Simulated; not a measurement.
# Ag started in the widest void in zincblende AlN, 65 atoms, charge +1, part 2 of 2

PAW. The steps go on from the part before.

**4. Nudged elastic band for the jump**

in.yaml

```yaml
crystal:
  lattice:
    - [8.755444, 0.000000, 0.000000]
    - [0.000000, 8.755444, 0.000000]
    - [0.000000, 0.000000, 8.755444]
  atoms:
    - { symbol: Al, position: [0.999862, 0.999328, 0.999447] }
    - { symbol: Al, position: [0.996143, 0.995517, 0.499998] }
    - { symbol: Al, position: [0.996236, 0.499897, 0.995751] }
    - { symbol: Al, position: [0.997374, 0.501947, 0.502006] }
    - { symbol: Al, position: [0.500425, 0.995660, 0.995801] }
    - { symbol: Al, position: [0.502301, 0.997044, 0.501947] }
    - { symbol: Al, position: [0.502362, 0.501901, 0.997054] }
    - { symbol: Al, position: [0.520434, 0.519803, 0.519582] }
    - { symbol: Al, position: [0.248271, 0.247670, 0.996769] }
    - { symbol: Al, position: [0.230606, 0.230750, 0.518037] }
    - { symbol: Al, position: [0.250301, 0.753988, 0.995938] }
    - { symbol: Al, position: [0.248550, 0.752940, 0.502082] }
    - { symbol: Al, position: [0.754498, 0.249770, 0.995823] }
    - { symbol: Al, position: [0.753592, 0.247930, 0.502097] }
    - { symbol: Al, position: [0.750900, 0.750365, 0.999634] }
    - { symbol: Al, position: [0.754880, 0.754460, 0.500112] }
    - { symbol: Al, position: [0.248252, 0.996721, 0.247761] }
    - { symbol: Al, position: [0.250292, 0.995740, 0.754153] }
    - { symbol: Al, position: [0.231269, 0.517715, 0.230939] }
    - { symbol: Al, position: [0.248496, 0.502023, 0.753078] }
    - { symbol: Al, position: [0.754501, 0.995728, 0.249875] }
    - { symbol: Al, position: [0.750836, 0.999571, 0.750433] }
    - { symbol: Al, position: [0.753639, 0.502101, 0.247958] }
    - { symbol: Al, position: [0.754890, 0.500023, 0.754545] }
    - { symbol: Al, position: [0.997057, 0.247600, 0.247687] }
    - { symbol: Al, position: [0.996262, 0.249763, 0.754248] }
    - { symbol: Al, position: [0.996405, 0.754057, 0.249883] }
    - { symbol: Al, position: [0.000083, 0.750354, 0.750466] }
    - { symbol: Al, position: [0.518707, 0.231024, 0.230702] }
    - { symbol: Al, position: [0.502436, 0.247949, 0.753045] }
    - { symbol: Al, position: [0.502487, 0.752980, 0.248048] }
    - { symbol: Al, position: [0.500529, 0.754409, 0.754507] }
    - { symbol: N, position: [0.124892, 0.124367, 0.124445] }
    - { symbol: N, position: [0.114608, 0.114112, 0.635899] }
    - { symbol: N, position: [0.114850, 0.635546, 0.114452] }
    - { symbol: N, position: [0.125058, 0.625625, 0.625707] }
    - { symbol: N, position: [0.636191, 0.114221, 0.114338] }
    - { symbol: N, position: [0.626148, 0.124589, 0.625683] }
    - { symbol: N, position: [0.626169, 0.625657, 0.124617] }
    - { symbol: N, position: [0.637186, 0.636660, 0.636760] }
    - { symbol: N, position: [0.375359, 0.374700, 0.114596] }
    - { symbol: N, position: [0.376079, 0.375635, 0.636133] }
    - { symbol: N, position: [0.375610, 0.874955, 0.122871] }
    - { symbol: N, position: [0.375654, 0.875229, 0.627495] }
    - { symbol: N, position: [0.875508, 0.375084, 0.122775] }
    - { symbol: N, position: [0.875765, 0.375120, 0.627595] }
    - { symbol: N, position: [0.875608, 0.875030, 0.123589] }
    - { symbol: N, position: [0.875698, 0.875182, 0.626994] }
    - { symbol: N, position: [0.375244, 0.114436, 0.374767] }
    - { symbol: N, position: [0.375632, 0.122724, 0.875097] }
    - { symbol: N, position: [0.376199, 0.635852, 0.375722] }
    - { symbol: N, position: [0.375642, 0.627425, 0.875336] }
    - { symbol: N, position: [0.875527, 0.122657, 0.375202] }
    - { symbol: N, position: [0.875542, 0.123446, 0.875194] }
    - { symbol: N, position: [0.875760, 0.627523, 0.375238] }
    - { symbol: N, position: [0.875750, 0.626825, 0.875327] }
    - { symbol: N, position: [0.114651, 0.374688, 0.374841] }
    - { symbol: N, position: [0.123363, 0.375093, 0.875137] }
    - { symbol: N, position: [0.123379, 0.874995, 0.375220] }
    - { symbol: N, position: [0.123999, 0.875001, 0.875193] }
    - { symbol: N, position: [0.636768, 0.375667, 0.375624] }
    - { symbol: N, position: [0.627858, 0.375124, 0.875324] }
    - { symbol: N, position: [0.627857, 0.875229, 0.375243] }
    - { symbol: N, position: [0.627364, 0.875219, 0.875302] }
    - { symbol: Ag, position: [0.376416, 0.375526, 0.376439] }
  symmetry: { detect: false }
kpoints:
  mp_grid: { grid: [1, 1, 1], shift: [0.25, 0.25, 0.25] }
hamiltonian:
  xc: pbesol
total_charge: 1
scf:
  occupations: { method: fermi_dirac, width: 0.01 }
neb:
  images: 5
  f_tol: 0.06
  max_iterations: 90
  relax_end_points: true
  final_atoms:
    - { symbol: Al, position: [0.999862, 0.999328, 0.999447] }
    - { symbol: Al, position: [0.996143, 0.995517, 0.499998] }
    - { symbol: Al, position: [0.996236, 0.499897, 0.995751] }
    - { symbol: Al, position: [0.997374, 0.501947, 0.502006] }
    - { symbol: Al, position: [0.500425, 0.995660, 0.995801] }
    - { symbol: Al, position: [0.502301, 0.997044, 0.501947] }
    - { symbol: Al, position: [0.502362, 0.501901, 0.997054] }
    - { symbol: Al, position: [0.520434, 0.519803, 0.519582] }
    - { symbol: Al, position: [0.248271, 0.247670, 0.996769] }
    - { symbol: Al, position: [0.230606, 0.230750, 0.518037] }
    - { symbol: Al, position: [0.250301, 0.753988, 0.995938] }
    - { symbol: Al, position: [0.248550, 0.752940, 0.502082] }
    - { symbol: Al, position: [0.754498, 0.249770, 0.995823] }
    - { symbol: Al, position: [0.753592, 0.247930, 0.502097] }
    - { symbol: Al, position: [0.750900, 0.750365, 0.999634] }
    - { symbol: Al, position: [0.754880, 0.754460, 0.500112] }
    - { symbol: Al, position: [0.248252, 0.996721, 0.247761] }
    - { symbol: Al, position: [0.250292, 0.995740, 0.754153] }
    - { symbol: Al, position: [0.231269, 0.517715, 0.230939] }
    - { symbol: Al, position: [0.248496, 0.502023, 0.753078] }
    - { symbol: Al, position: [0.754501, 0.995728, 0.249875] }
    - { symbol: Al, position: [0.750836, 0.999571, 0.750433] }
    - { symbol: Al, position: [0.753639, 0.502101, 0.247958] }
    - { symbol: Al, position: [0.754890, 0.500023, 0.754545] }
    - { symbol: Al, position: [0.997057, 0.247600, 0.247687] }
    - { symbol: Al, position: [0.996262, 0.249763, 0.754248] }
    - { symbol: Al, position: [0.996405, 0.754057, 0.249883] }
    - { symbol: Al, position: [0.000083, 0.750354, 0.750466] }
    - { symbol: Al, position: [0.518707, 0.231024, 0.230702] }
    - { symbol: Al, position: [0.502436, 0.247949, 0.753045] }
    - { symbol: Al, position: [0.502487, 0.752980, 0.248048] }
    - { symbol: Al, position: [0.500529, 0.754409, 0.754507] }
    - { symbol: N, position: [0.124892, 0.124367, 0.124445] }
    - { symbol: N, position: [0.114608, 0.114112, 0.635899] }
    - { symbol: N, position: [0.114850, 0.635546, 0.114452] }
    - { symbol: N, position: [0.125058, 0.625625, 0.625707] }
    - { symbol: N, position: [0.636191, 0.114221, 0.114338] }
    - { symbol: N, position: [0.626148, 0.124589, 0.625683] }
    - { symbol: N, position: [0.626169, 0.625657, 0.124617] }
    - { symbol: N, position: [0.637186, 0.636660, 0.636760] }
    - { symbol: N, position: [0.375359, 0.374700, 0.114596] }
    - { symbol: N, position: [0.376079, 0.375635, 0.636133] }
    - { symbol: N, position: [0.375610, 0.874955, 0.122871] }
    - { symbol: N, position: [0.375654, 0.875229, 0.627495] }
    - { symbol: N, position: [0.875508, 0.375084, 0.122775] }
    - { symbol: N, position: [0.875765, 0.375120, 0.627595] }
    - { symbol: N, position: [0.875608, 0.875030, 0.123589] }
    - { symbol: N, position: [0.875698, 0.875182, 0.626994] }
    - { symbol: N, position: [0.375244, 0.114436, 0.374767] }
    - { symbol: N, position: [0.375632, 0.122724, 0.875097] }
    - { symbol: N, position: [0.376199, 0.635852, 0.375722] }
    - { symbol: N, position: [0.375642, 0.627425, 0.875336] }
    - { symbol: N, position: [0.875527, 0.122657, 0.375202] }
    - { symbol: N, position: [0.875542, 0.123446, 0.875194] }
    - { symbol: N, position: [0.875760, 0.627523, 0.375238] }
    - { symbol: N, position: [0.875750, 0.626825, 0.875327] }
    - { symbol: N, position: [0.114651, 0.374688, 0.374841] }
    - { symbol: N, position: [0.123363, 0.375093, 0.875137] }
    - { symbol: N, position: [0.123379, 0.874995, 0.375220] }
    - { symbol: N, position: [0.123999, 0.875001, 0.875193] }
    - { symbol: N, position: [0.636768, 0.375667, 0.375624] }
    - { symbol: N, position: [0.627858, 0.375124, 0.875324] }
    - { symbol: N, position: [0.627857, 0.875229, 0.375243] }
    - { symbol: N, position: [0.627364, 0.875219, 0.875302] }
    - { symbol: Ag, position: [0.251416, 0.250526, 0.251439] }
```

Launch:

```console
$ dft run in.yaml --threads 8 --pin off --max-ram 118750MiB --runs-dir r --events-out ev --progress --plain --backend cuda --devices 0, --max-vram 170GiB
```

From the report of the run (the log itself wasn't saved):

```csv
item,value
plane waves,13205
k points,1
bands,202
electrons,274
SCF iterations of the last step,6
free energy (eV),-36511.4691
E at zero smearing (eV),-36511.4691
Fermi energy (eV),9.717
largest force (eV/Å),0.091 on atom 65
```

Run time: 18 s. Hardware: 1 × NVIDIA GB200 with 8 threads of Arm Neoverse-V2, shared host; peak host memory 2.1 GiB.

The converged band, image by image:

```csv
image,path (Å),energy (eV),Ag65: x,y,z (Å)
0,0.00,0.000,3.297,3.290,3.296
1,0.44,0.058,3.130,3.124,3.126
2,0.83,0.028,2.943,2.938,2.940
3,1.23,-0.222,2.728,2.723,2.725
4,1.63,-0.694,2.515,2.510,2.511
5,2.03,-1.097,2.327,2.322,2.324
6,2.43,-1.244,2.178,2.173,2.174
```

At the highest image the nearest atoms to Ag65 are Al10 at 2.16 Å, Al29 at 2.16 Å, Al19 at 2.16 Å, N49 at 2.17 Å, N57 at 2.17 Å.

The barrier read from these images is 0.06 eV, at the single k point (¼, ¼, ¼) in a cell of 65 atoms.

**5. HSE06 on the same atoms**

in.yaml

```yaml
crystal:
  lattice:
    - [8.755444, 0.000000, 0.000000]
    - [0.000000, 8.755444, 0.000000]
    - [0.000000, 0.000000, 8.755444]
  atoms:
    - { symbol: Al, position: [0.000897, 0.000367, 0.000489] }
    - { symbol: Al, position: [0.995536, 0.995006, 0.500109] }
    - { symbol: Al, position: [0.995548, 0.499994, 0.995138] }
    - { symbol: Al, position: [0.996340, 0.503768, 0.503881] }
    - { symbol: Al, position: [0.500521, 0.995012, 0.995132] }
    - { symbol: Al, position: [0.504286, 0.995821, 0.503874] }
    - { symbol: Al, position: [0.504301, 0.503776, 0.995921] }
    - { symbol: Al, position: [0.510087, 0.509574, 0.509664] }
    - { symbol: Al, position: [0.249729, 0.249199, 0.997489] }
    - { symbol: Al, position: [0.233710, 0.233260, 0.531754] }
    - { symbol: Al, position: [0.250408, 0.754856, 0.994609] }
    - { symbol: Al, position: [0.248654, 0.753285, 0.502653] }
    - { symbol: Al, position: [0.755394, 0.249880, 0.994598] }
    - { symbol: Al, position: [0.753806, 0.248128, 0.502650] }
    - { symbol: Al, position: [0.751092, 0.750564, 0.998826] }
    - { symbol: Al, position: [0.751862, 0.751336, 0.500293] }
    - { symbol: Al, position: [0.249725, 0.997370, 0.249316] }
    - { symbol: Al, position: [0.250410, 0.994479, 0.754982] }
    - { symbol: Al, position: [0.233830, 0.531579, 0.233349] }
    - { symbol: Al, position: [0.248650, 0.502548, 0.753402] }
    - { symbol: Al, position: [0.755384, 0.994488, 0.250000] }
    - { symbol: Al, position: [0.751082, 0.998711, 0.750672] }
    - { symbol: Al, position: [0.753820, 0.502551, 0.248238] }
    - { symbol: Al, position: [0.751865, 0.500178, 0.751453] }
    - { symbol: Al, position: [0.997898, 0.249196, 0.249318] }
    - { symbol: Al, position: [0.995002, 0.249881, 0.754989] }
    - { symbol: Al, position: [0.995025, 0.754850, 0.249999] }
    - { symbol: Al, position: [0.999237, 0.750559, 0.750677] }
    - { symbol: Al, position: [0.532140, 0.233309, 0.233295] }
    - { symbol: Al, position: [0.503064, 0.248126, 0.753395] }
    - { symbol: Al, position: [0.503073, 0.753292, 0.248240] }
    - { symbol: Al, position: [0.500705, 0.751337, 0.751452] }
    - { symbol: N, position: [0.126400, 0.125875, 0.125986] }
    - { symbol: N, position: [0.112802, 0.112278, 0.638225] }
    - { symbol: N, position: [0.112844, 0.638063, 0.112430] }
    - { symbol: N, position: [0.125314, 0.626624, 0.626736] }
    - { symbol: N, position: [0.638614, 0.112297, 0.112408] }
    - { symbol: N, position: [0.627147, 0.124790, 0.626734] }
    - { symbol: N, position: [0.627152, 0.626626, 0.124900] }
    - { symbol: N, position: [0.629725, 0.629195, 0.629316] }
    - { symbol: N, position: [0.378459, 0.377921, 0.110693] }
    - { symbol: N, position: [0.375069, 0.374555, 0.634209] }
    - { symbol: N, position: [0.375618, 0.874657, 0.122967] }
    - { symbol: N, position: [0.375738, 0.874666, 0.627833] }
    - { symbol: N, position: [0.875188, 0.375091, 0.122970] }
    - { symbol: N, position: [0.875194, 0.375210, 0.627832] }
    - { symbol: N, position: [0.875821, 0.875285, 0.122885] }
    - { symbol: N, position: [0.873921, 0.873394, 0.626218] }
    - { symbol: N, position: [0.378428, 0.110537, 0.378030] }
    - { symbol: N, position: [0.375620, 0.122855, 0.874778] }
    - { symbol: N, position: [0.375086, 0.634088, 0.374663] }
    - { symbol: N, position: [0.375737, 0.627715, 0.874786] }
    - { symbol: N, position: [0.875186, 0.122851, 0.375209] }
    - { symbol: N, position: [0.875812, 0.122756, 0.875409] }
    - { symbol: N, position: [0.875197, 0.627716, 0.375328] }
    - { symbol: N, position: [0.873930, 0.626096, 0.873520] }
    - { symbol: N, position: [0.111084, 0.377901, 0.378050] }
    - { symbol: N, position: [0.123383, 0.375091, 0.874779] }
    - { symbol: N, position: [0.123377, 0.874657, 0.375209] }
    - { symbol: N, position: [0.123290, 0.875281, 0.875412] }
    - { symbol: N, position: [0.634620, 0.374563, 0.374656] }
    - { symbol: N, position: [0.628241, 0.375209, 0.874785] }
    - { symbol: N, position: [0.628244, 0.874667, 0.375329] }
    - { symbol: N, position: [0.626626, 0.873398, 0.873515] }
    - { symbol: Ag, position: [0.357433, 0.356846, 0.357072] }
  symmetry: { detect: false }
kpoints:
  mp_grid: { grid: [1, 1, 1], shift: [0.25, 0.25, 0.25] }
hamiltonian:
  xc: hse06
total_charge: 1
scf:
  occupations: { method: fermi_dirac, width: 0.01 }
output:
  forces: true
  eigenvalues: true
  populations: true
  charged_corrections: { epsilon: 8.5 }
  eigenstates: { kpoints: [[0.25, 0.25, 0.25]], e_range: [-6.0, 6.0], localisation: true }
```

Launch:

```console
$ dft run in.yaml --threads 8 --pin off --max-ram 118750MiB --runs-dir r --events-out ev --progress --plain --backend cuda --devices 0, --max-vram 170GiB
```

Only the run's report was kept, not its log:

```csv
item,value
plane waves,13205
k points,1
bands,202
electrons,274
SCF iterations,16
outer exchange loops,2
free energy (eV),-37182.3147
E at zero smearing (eV),-37182.3147
Fermi energy (eV),9.584
largest force (eV/Å),0.219 on atom 34
monopole term (eV),0.274
```

Wall time 8.1 s (1 × NVIDIA GB200 with 8 threads of Arm Neoverse-V2, shared host); peak host memory 2.5 GiB.

Spacing of the frontier levels at the single k point (¼, ¼, ¼): 4.44 eV (7.363 to 11.806 eV).

The states next to the gap (eigenstates.tsv), from the top filled level:

```csv
level (eV),spin,filling,atoms sharing it,main element,its share,largest atom
0.00,both,2.00,8.5,N,0.65,Ag65 (0.23)
0.00,both,2.00,8.4,N,0.65,Ag65 (0.23)
4.44,both,0.00,55.5,Al,0.64,–
4.44,both,0.00,55.5,Al,0.64,–
4.55,both,0.00,58.7,Al,0.60,–
```

**6. Summary of results**

This closing draws on all 2 parts.

| level | time | top filled to lowest empty (eV) |
| --- | --- | --- |
| PBEsol, relaxation | 3.2 s (GPU) | 2.93 |
| HSE06 | 8.4 s (GPU) | 4.29 |
| HSE06, at the band's top | 8.1 s (GPU) | 4.44 |

```
                   quantity                             value
                 relaxation  5 recorded steps, 6.71 eV gained
              largest shift                     0.30 Å (Al29)
barrier forwards, backwards                     0.06, 1.30 eV
                       jump                      Ag by 1.94 Å
            band iterations                                 6
    top less start by HSE06                           0.07 eV
```

**What this shows.** The relaxation lowers the energy by 6.71 eV; the largest shift is 0.30 Å (Al29). The PBEsol barrier is 0.06 eV forwards and 1.30 eV back, about 2 times kT at 300 K, without charge corrections. The cell's size and k points aren't converged for it. The top is a first-order saddle. On the same two geometries HSE06 gives 0.07 eV. At the same k points, PBEsol gives a spacing 1.36 eV smaller than the 4.29 eV of HSE06. In a defect cell this spacing can involve defect levels, so it need not be the gap.
